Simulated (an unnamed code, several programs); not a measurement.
KH (zincblende), relaxed with PBE in the unnamed code (plane waves, PAW): it is cubic, F-43m (No. 216); a = 6.208 Å in the conventional setting, 29.91 Å³ an atom. K has 4 H at 2.69 Å; H has 4 K at 2.69 Å. The cell was then scaled with its shape and fractional coordinates held. Simulation only: spin-unpolarised, and no claim that this is the phase found in nature.

| V (Å³/atom) | E (meV/atom) |
| --- | --- |
| 28.118 | 3.82 |
| 29.913 | 0.00 |
| 30.810 | 0.72 |
| 31.708 | 2.91 |

Q: Pass a cubic E = c₀ + c₁u + c₂u² + c₃u³, with u = V − 30.137 Å³, through these points.

A: c₀ = 0.03, c₁ = +0.366, c₂ = 1.011, c₃ = -0.0494 (meV and Å³).

Q: Where is the minimum, and what bulk modulus follows?

A: dE/du = 0 at u = -0.179, so V₀ = 29.96 Å³. B = V₀ d²E/dV² = 29.96 × (2c₂ + 6c₃u) = 29.96 × 2.075 = 62 meV/Å³, and 1 meV/Å³ is 0.16022 GPa: 10 GPa. A third-order Birch-Murnaghan fit to all five points gives 29.95 Å³ and 10 GPa.

Q: Predict the energy and the pressure at the withheld volume, 29.016 Å³.

A: With u = -1.121: E ≈ 0.96 meV and P = −dE/dV ≈ +0.33 GPa. The run gives 0.93 meV and, from its stress, +0.33 GPa.

Timing: 5 of the runs behind this (PBE single point; inputs of 2 atoms) needed 0.53 to 0.61 s of wall time each (median 0.55 s), on 2 threads of Arm Neoverse V1. The hosts were shared, so the times are rough. The unnamed code was a development build.
